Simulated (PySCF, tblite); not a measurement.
**C₅H₁₄AlAs: geometry, infrared bands and NMR shifts**

Wanted: the infrared bands and NMR shifts of C₅H₁₄AlAs (`CC[C@@H]1CC[As@H+]1[AlH3-]`), by calculation.

Computed with tblite 0.8.0 and PySCF 2.14.0, with density-fitted response routines of our own, on a single molecule in the gas phase. Atoms count from 0, in the outputs and in this text.

## (1) Starting geometry

21 atoms, charge 0, multiplicity 1; geometry from: force field or distance geometry start.

Bonds of the start (Å): C0–C1 1.52, C1–C2 1.54, C2–C3 1.52, C3–C4 1.53, C4–As5 1.98, As5–Al6 2.46, As5–C2 1.96, C0–H7 1.11, C0–H8 1.11, C0–H9 1.11, C1–H10 1.12, C1–H11 1.11, C2–H12 1.11, C3–H13 1.11, C3–H14 1.12, C4–H15 1.11, C4–H16 1.11, As5–H17 1.57, Al6–H18 1.60, Al6–H19 1.60, Al6–H20 1.59.

## (2) Geometry optimisation with GFN2-xTB

Job settings and geometry (Å):

```
{"job": {"kind": "relax", "xc": "GFN2-xTB", "basis": "xTB"}, "charge": 0, "multiplicity": 1}
C     -2.447400     1.247400     0.327300
C     -1.927600    -0.153100     0.066000
C     -0.469300    -0.132900    -0.440500
C      0.080600    -1.516100    -0.728600
C      1.184400    -1.489400     0.331600
As     0.809900     0.344500     0.971700
Al     2.712000     1.309200    -0.256500
H     -3.504800     1.195900     0.673500
H     -2.413500     1.847300    -0.604600
H     -1.863900     1.757200     1.119300
H     -1.983800    -0.748500     1.015300
H     -2.574800    -0.652400    -0.680000
H     -0.374200     0.534000    -1.320900
H      0.504000    -1.595200    -1.750200
H     -0.647300    -2.334100    -0.518000
H      1.009500    -2.239900     1.134300
H      2.193100    -1.604300    -0.125700
H      0.347800    -0.292500     2.327400
H      2.676200     2.900500    -0.119600
H      4.080900     0.745500     0.363200
H      2.599000     0.894000    -1.785700
```

Command:

```sh
> OMP_NUM_THREADS=1 python probes_run.py task.json out
```

The driver reads the jobs from task.json and runs them one after another.

Output:

```text
step      E/eV     max force
  0    -577.96812    2.286
  1    -578.17585    1.803
  2    -578.35983    0.959
  3    -578.44346    0.889
  4    -578.53450    0.683
  5    -578.57925    0.356
  6    -578.60299    0.369
  7    -578.61854    0.376
  8    -578.63289    0.350
  9    -578.64586    0.270
 10    -578.65569    0.191
 11    -578.66202    0.169
 12    -578.66673    0.153
 13    -578.67069    0.144
 14    -578.67347    0.158
 15    -578.67531    0.122
 16    -578.67685    0.112
 17    -578.67849    0.112
 18    -578.68042    0.161
 19    -578.68278    0.194
 20    -578.68560    0.183
 21    -578.68855    0.132
 22    -578.69099    0.119
 23    -578.69273    0.105
 24    -578.69431    0.107
 25    -578.69614    0.096
 26    -578.69809    0.105
 27    -578.69995    0.105
 28    -578.70157    0.100
 29    -578.70292    0.087
 30    -578.70414    0.100
 31    -578.70530    0.085
 32    -578.70658    0.098
 33    -578.70821    0.135
 34    -578.71014    0.145
 35    -578.71196    0.115
 36    -578.71337    0.073
 37    -578.71442    0.067
 38    -578.71534    0.083
 39    -578.71638    0.105
 40    -578.71760    0.092
 41    -578.71903    0.102
 42    -578.72063    0.111
 43    -578.72214    0.101
 44    -578.72332    0.099
 45    -578.72428    0.060
 46    -578.72518    0.073
 47    -578.72623    0.087
 48    -578.72754    0.111
 49    -578.72891    0.105
 50    -578.73002    0.070
 51    -578.73079    0.059
 52    -578.73143    0.062
 53    -578.73222    0.085
 54    -578.73324    0.106
 55    -578.73433    0.106
 56    -578.73547    0.085
 57    -578.73668    0.104
 58    -578.73796    0.097
 59    -578.73967    0.136
 60    -578.74158    0.118
 61    -578.74340    0.103
 62    -578.74513    0.111
 63    -578.74687    0.105
 64    -578.74852    0.112
 65    -578.74875    0.128
 66    -578.75081    0.098
 67    -578.75170    0.085
 68    -578.75329    0.075
 69    -578.75394    0.075
 70    -578.75487    0.078
 71    -578.75564    0.088
 72    -578.75690    0.086
 73    -578.75815    0.100
 74    -578.75946    0.079
 75    -578.76045    0.077
 76    -578.76133    0.072
 77    -578.76233    0.101
 78    -578.76353    0.117
 79    -578.76481    0.113
 80    -578.76589    0.097
 81    -578.76709    0.081
 82    -578.76864    0.105
 83    -578.76992    0.086
 84    -578.77136    0.072
 85    -578.77263    0.080
 86    -578.77391    0.082
 87    -578.77524    0.098
 88    -578.77675    0.108
 89    -578.77825    0.080
 90    -578.77950    0.060
 91    -578.78040    0.051
 92    -578.78107    0.051
 93    -578.78167    0.058
 94    -578.78237    0.069
 95    -578.78318    0.074
 96    -578.78401    0.063
 97    -578.78472    0.067
 98    -578.78524    0.040
 99    -578.78561    0.058
100    -578.78588    0.036
101    -578.78609    0.033
102    -578.78623    0.034
103    -578.78641    0.036
104    -578.78660    0.030
105    -578.78680    0.031
106    -578.78696    0.030
107    -578.78710    0.032
108    -578.78721    0.022
109    -578.78734    0.025
110    -578.78750    0.033
111    -578.78773    0.052
112    -578.78804    0.060
113    -578.78838    0.044
114    -578.78865    0.033
115    -578.78884    0.035
116    -578.78897    0.025
117    -578.78910    0.023
118    -578.78922    0.035
119    -578.78936    0.035
120    -578.78949    0.034
121    -578.78962    0.030
122    -578.78971    0.025
123    -578.78979    0.024
124    -578.78986    0.019
125    -578.78992    0.019
126    -578.78996    0.019
127    -578.79001    0.017
128    -578.79007    0.023
129    -578.79015    0.031
130    -578.79023    0.026
131    -578.79030    0.017
132    -578.79034    0.019
133    -578.79039    0.020
134    -578.79043    0.023
135    -578.79047    0.016
136    -578.79049    0.009
```

The steps of the relaxation: (not every step is listed)

| step | energy from step 0 (eV) | largest force (eV/Å) |
| --- | --- | --- |
| 0 | 0.0000 | 2.2864 |
| 1 | -0.2077 | 1.8030 |
| 2 | -0.3917 | 0.9587 |
| 3 | -0.4753 | 0.8891 |
| 4 | -0.5664 | 0.6831 |
| 5 | -0.6111 | 0.3558 |
| 6 | -0.6349 | 0.3688 |
| 7 | -0.6504 | 0.3764 |
| 8 | -0.6648 | 0.3503 |
| 20 | -0.7175 | 0.1831 |
| 32 | -0.7385 | 0.0984 |
| 44 | -0.7552 | 0.0993 |
| 56 | -0.7673 | 0.0854 |
| 68 | -0.7852 | 0.0748 |
| 80 | -0.7978 | 0.0966 |
| 92 | -0.8130 | 0.0510 |
| 104 | -0.8185 | 0.0299 |
| 116 | -0.8208 | 0.0246 |
| 128 | -0.8220 | 0.0228 |
| 131 | -0.8222 | 0.0175 |
| 132 | -0.8222 | 0.0188 |
| 133 | -0.8223 | 0.0201 |
| 134 | -0.8223 | 0.0231 |
| 135 | -0.8224 | 0.0162 |
| 136 | -0.8224 | 0.0093 |

Distances of close pairs at the start and the end, largest changes first:

```csv
bond,before (Å),after (Å),change (Å)
As5–Al6,2.461,2.597,+0.136
As5–H17,1.568,1.517,-0.051
C2–As5,1.964,2.002,+0.038
Al6–H19,1.605,1.570,-0.035
Al6–H18,1.598,1.565,-0.033
C1–H10,1.122,1.094,-0.028
C0–H7,1.114,1.087,-0.027
C1–C2,1.544,1.517,-0.026
```

The final coordinates are the input of the step that follows.

## (3) Harmonic vibrations with GFN2-xTB

Job settings and geometry (Å):

```
{"job": {"kind": "ir", "xc": "GFN2-xTB", "basis": "xTB"}, "charge": 0, "multiplicity": 1}
C     -2.353756     1.322797     0.236721
C     -2.039676    -0.135002    -0.073261
C     -0.569970    -0.303113    -0.411298
C      0.008870    -1.725286    -0.410807
C      1.411324    -1.391998     0.115897
As     0.796061     0.304261     0.920503
Al     2.835096     1.488392    -0.168429
H     -3.405463     1.454513     0.478970
H     -2.108747     1.954134    -0.616058
H     -1.753014     1.652422     1.092059
H     -2.285528    -0.751892     0.796625
H     -2.654524    -0.479050    -0.910527
H     -0.336024     0.197291    -1.358240
H     -0.018193    -2.239269    -1.375463
H     -0.527122    -2.339755     0.318874
H      1.863932    -2.149897     0.756603
H      2.103857    -1.156416    -0.700985
H      0.133489    -0.339411     2.123762
H      2.758703     2.912150     0.476533
H      3.934926     0.472160     0.302640
H      2.196842     1.269911    -1.594588
```

Output:

```text
mode    cm-1     km/mol
  1      33.3      0.38
  2      67.3      0.35
  3      90.0      0.19
  4     122.8      0.14
  5     162.5      1.70
  6     175.4      0.24
  7     212.7      6.49
  8     236.2      0.17
  9     333.2      1.41
 10     356.5      3.60
 11     370.3      2.13
 12     400.9      8.41
 13     473.6      5.92
 14     523.8     15.58
 15     583.9     14.27
 16     655.6      2.60
 17     682.1    515.11
 18     720.9    423.09
 19     748.0    192.16
 20     759.5    371.77
 21     793.9     57.53
 22     832.2     14.10
 23     915.4     23.21
 24     932.2      6.94
 25     997.3      1.94
 26    1012.2      5.24
 27    1038.1      7.17
 28    1068.0      1.27
 29    1114.0      0.92
 30    1131.3      1.95
 31    1145.2      2.68
 32    1188.9      3.24
 33    1203.8      3.03
 34    1245.0      2.35
 35    1257.5      1.50
 36    1301.1      2.66
 37    1338.0      0.56
 38    1405.4      4.95
 39    1422.6      0.12
 40    1477.5      0.89
 41    1483.3      3.69
 42    1487.9      4.68
 43    1488.4      3.44
 44    1628.4    243.93
 45    1664.7    230.06
 46    1691.5    350.19
 47    1808.4    851.48
 48    2893.1      3.64
 49    2896.7     57.71
 50    2927.2     20.09
 51    2937.1     28.72
 52    2943.7     87.08
 53    2948.2     35.01
 54    2955.1     82.95
 55    2960.7     52.36
 56    3020.1     28.52
 57    3039.1     32.84
```

The strongest bands and the atoms that carry them (share of the mass-weighted mode):

```csv
cm⁻¹,km/mol,atoms
682,515.1,"H17 47 %, H20 11 %"
721,423.1,"H20 28 %, H19 24 %, H18 17 %, H17 16 %"
748,192.2,"H18 56 %, H19 22 %, H20 14 %"
760,371.8,"H20 48 %, H19 41 %"
1628,243.9,H20 96 %
1665,230.1,H19 94 %
1692,350.2,H18 93 %
1808,851.5,H17 98 %
```

## (4) Nuclear shieldings: PBE0/pcSseg-1

Settings changed since step 3:

```diff
@@ -1,2 +1,2 @@
-{"job": {"kind": "ir", "xc": "GFN2-xTB", "basis": "xTB"}, "charge": 0, "multiplicity": 1}
+{"job": {"kind": "nmr", "xc": "PBE0", "basis": "pcSseg-1"}, "charge": 0, "multiplicity": 1}
 C     -2.353756     1.322797     0.236721
```

Level: GIAO PBE0/pcSseg-1 NMR shielding, non-relativistic, gas phase.

Output:

```text
coarse grid: 74192 points
cycle   1  E = -2676.2442354616  dE = -3.654e-01  |g| = 8.037e-01  |ddm| = 4.057e+00
cycle   2  E = -2676.2177184950  dE =  2.652e-02  |g| = 7.609e-01  |ddm| = 9.727e-01
cycle   3  E = -2676.3008836569  dE = -8.317e-02  |g| = 1.625e-01  |ddm| = 7.232e-01
cycle   4  E = -2676.3071867837  dE = -6.303e-03  |g| = 5.346e-02  |ddm| = 2.089e-01
cycle   5  E = -2676.3079024169  dE = -7.156e-04  |g| = 7.352e-03  |ddm| = 4.904e-02
cycle   6  E = -2676.3079156563  dE = -1.324e-05  |g| = 1.916e-03  |ddm| = 1.000e-02
cycle   7  E = -2676.3079166508  dE = -9.945e-07  |g| = 6.081e-04  |ddm| = 2.842e-03
final grid: 156216 points
cycle   8  E = -2676.3078357133  dE = -9.225e-08  |g| = 7.886e-04  |ddm| = 3.715e-03
cycle   9  E = -2676.3078355459  dE =  1.674e-07  |g| = 1.120e-03  |ddm| = 1.886e-03
cycle  10  E = -2676.3078358747  dE = -3.287e-07  |g| = 7.534e-05  |ddm| = 1.124e-03
cycle  11  E = -2676.3078358760  dE = -1.330e-09  |g| = 1.431e-05  |ddm| = 8.063e-05
cycle  12  E = -2676.3078358760  dE = -3.774e-11  |g| = 5.077e-06  |ddm| = 1.815e-05
converged SCF energy = -2676.3078358760

GIAO shielding tensors (ppm)
atom      isotropic    diamagn.    paramagn.     s11        s22        s33       span
  0 C      170.399     248.216     -77.817    160.166    166.291    184.739     24.573
  1 C      151.748     246.864     -95.116    134.899    150.270    170.074     35.175
  2 C      136.371     250.815    -114.444    103.447    149.595    156.070     52.623
  3 C      145.852     250.200    -104.349    121.607    148.032    167.916     46.309
  4 C      167.668     252.782     -85.114    147.998    168.796    186.211     38.212
  5 As    1454.379    2880.863   -1426.484   1255.706   1433.609   1673.822    418.116
  6 Al     401.340     794.548    -393.207    378.425    396.472    429.124     50.699
  7 H       30.445      27.752       2.693     25.657     27.069     38.610     12.953
  8 H       30.800      30.252       0.548     26.396     28.939     37.065     10.669
  9 H       30.943      31.377      -0.434     25.892     32.737     34.199      8.307
 10 H       30.510      32.076      -1.566     26.257     30.159     35.113      8.856
 11 H       29.728      30.137      -0.408     25.172     27.722     36.292     11.120
 12 H       28.888      34.044      -5.156     25.275     29.408     31.981      6.706
 13 H       28.856      30.851      -1.994     23.957     25.842     36.771     12.814
 14 H       29.123      32.745      -3.622     25.342     28.520     33.507      8.165
 15 H       29.668      31.266      -1.598     25.059     26.594     37.353     12.293
 16 H       29.262      32.323      -3.061     25.261     28.116     34.410      9.150
 17 H       27.173      31.930      -4.756     22.212     23.698     35.609     13.396
 18 H       27.201      28.479      -1.277     23.321     25.732     32.551      9.230
 19 H       27.293      28.635      -1.342     23.665     26.512     31.702      8.037
 20 H       26.979      29.945      -2.967     23.300     27.332     30.304      7.003
```

Wall time 1.9 min (1 thread of Arm Neoverse N1, shared host); peak memory 0.98 GiB.

The references, computed at this level on geometries of the same kind, shield at (ppm): ¹H TMS 31.72, ¹³C TMS 186.9, ²⁷Al AlH4- 490.0, ⁷⁵As AsH3 1989. Their shielding less the atom's gives the shift. The references are single molecules in the gas phase. Shifts against hydride references such as AlH4− lie on their own scale. Atoms listed in one row are averaged.

```csv
atoms,environment,σ (ppm),δ (ppm)
C2,sp3 CH bonded to As,136.4,50.6
C3,sp3 CH2 in a ring,145.9,41.1
C1,sp3 CH2,151.7,35.2
C4,sp3 CH2 bonded to As,167.7,19.3
C0,methyl carbon,170.4,16.5
"H18, H19, H20",hydrogen on an aluminium bonded to As,27.16,4.56
H17,"hydrogen on an arsenic bonded to 2 C, Al, in a 4-membered ring",27.17,4.54
H13,hydrogen on an sp3 CH2 in a ring,28.86,2.86
H12,hydrogen on an sp3 CH bonded to As,28.89,2.83
H14,hydrogen on an sp3 CH2 in a ring,29.12,2.59
H16,hydrogen on an sp3 CH2 bonded to As,29.26,2.45
H15,hydrogen on an sp3 CH2 bonded to As,29.67,2.05
H11,hydrogen on an sp3 CH2,29.73,1.99
H10,hydrogen on an sp3 CH2,30.51,1.21
"H7, H8, H9",hydrogen on a methyl carbon,30.73,0.99
As5,"arsenic bonded to 2 C, Al, H, in a 4-membered ring",1454,534
Al6,"aluminium bonded to As, 3 H",401.3,88.6
```

Charges from the same density, by scheme (e):

| atoms | Mulliken | IAO | Hirshfeld | ESP fit |
| --- | --- | --- | --- | --- |
| C0 | -0.28 | -0.41 | -0.12 | -0.34 |
| C1 | -0.16 | -0.25 | -0.07 | 0.04 |
| C2 | -0.43 | -0.24 | -0.05 | -0.02 |
| C3 | -0.10 | -0.26 | -0.07 | -0.25 |
| C4 | -0.32 | -0.41 | -0.11 | 0.03 |
| As5 | -0.06 | 0.46 | 0.28 | -0.11 |
| Al6 | 0.67 | 0.33 | 0.28 | 0.74 |

Mayer bond orders: C0–C1 1.06, C1–C2 1.00, C2–C3 0.96, C3–C4 0.99, C4–As5 1.03, As5–Al6 0.25, As5–C2 0.97.

Ring of atoms C2, C3, C4, As5: NICS(0) -0.4, NICS(1) -1.3, NICS(1)zz 6.9 ppm (means of both faces).

The fields below are evaluated on a grid from the run's orbitals.

Frontier orbitals at PBE0/pcSseg-1, with the share of their density that lies nearest to each atom:

```csv
orbital,energy (eV),lies on
HOMO,-7.47,H18 45 %; As5 16 %; Al6 7 %
LUMO,-1.03,As5 28 %; H17 14 %; Al6 14 %
```

ELF in a plane through or near 7 of the atoms.

Ten even steps from '0' (0.00) to '9' (1.00):
```
0000000000000000000000000000
0000000000000000000000000000
0000002687300000000000000000
0000049999920000000000000000
0000069999930000000000000000
0000038999700000011111100000
0001231131222200155479930000
0028994471366510163299970000
0059999501664551054389950000
0049999911432586567721100000
0007997102453564823510000000
0000210068654375557620000000
0000000157239464013300000000
0000000025567489500000000000
0000000013312599800000000000
0000000000000034200000000000
0000000000000000000000000000
0000000000000000000000000000
0000000000000000000000000000
0000000000000000000000000000
```
The map spans 13.0 Å across and 11.3 Å up, centred on the molecule. Atoms in the plane (x, y in Å): C0 (2.4, 1.2), C1 (2.0, -0.2), C4 (-1.5, -1.3), Al6 (-2.8, 1.6), H7 (3.5, 1.3), H18 (-2.6, 3.1), H19 (-3.9, 0.7).

On the surface of density 0.002 e/bohr³ the electrostatic potential runs from -1.13 to 1.08 V.

## (5) Summary of results

| quantity | value |
| --- | --- |
| strongest single infrared mode (GFN2-xTB) | 1808 cm⁻¹, 851 km/mol |
| zero-point energy (GFN2-xTB) | 101.9 kcal/mol |
| ¹³C shifts against TMS (PBE0/pcSseg-1) | 50.6, 41.1, 35.2, 19.3, 16.5 ppm |
| ¹H shifts against TMS (PBE0/pcSseg-1, means over atoms taken as alike) | 4.56, 4.54, 2.86, 2.83, 2.59, 2.45, 2.05, 1.99, 1.21, 0.99 ppm |
| ⁷⁵As shifts against AsH3 (PBE0/pcSseg-1) | 534 ppm |
| ²⁷Al shifts against AlH4- (PBE0/pcSseg-1) | 88.6 ppm |
| surface potential, least and greatest | -1.13 V and 1.08 V |

**Reading.** Over 136 steps the energy fell by 0.822 eV; of the close pairs, As5–Al6 changed most, 2.461 to 2.597 Å. All 57 modes are real, so the xTB geometry is a minimum. The strongest single mode, at 1808 cm⁻¹, moves mainly H17. GFN2-xTB is a fitted tight-binding method: band positions and strengths are rough. Its intensities can rank the bands wrongly. At PBE0/pcSseg-1: Shielding is most anisotropic at As5 (span 418 ppm, paramagnetic term -1426 ppm). At PBE0/pcSseg-1, counted by nearest atom on the grid, the HOMO lies on H18 45 %; As5 16 %, the LUMO on As5 28 %; H17 14 %. Spin-orbit coupling is left out, which matters for shieldings and couplings at and beside the heavy atoms.
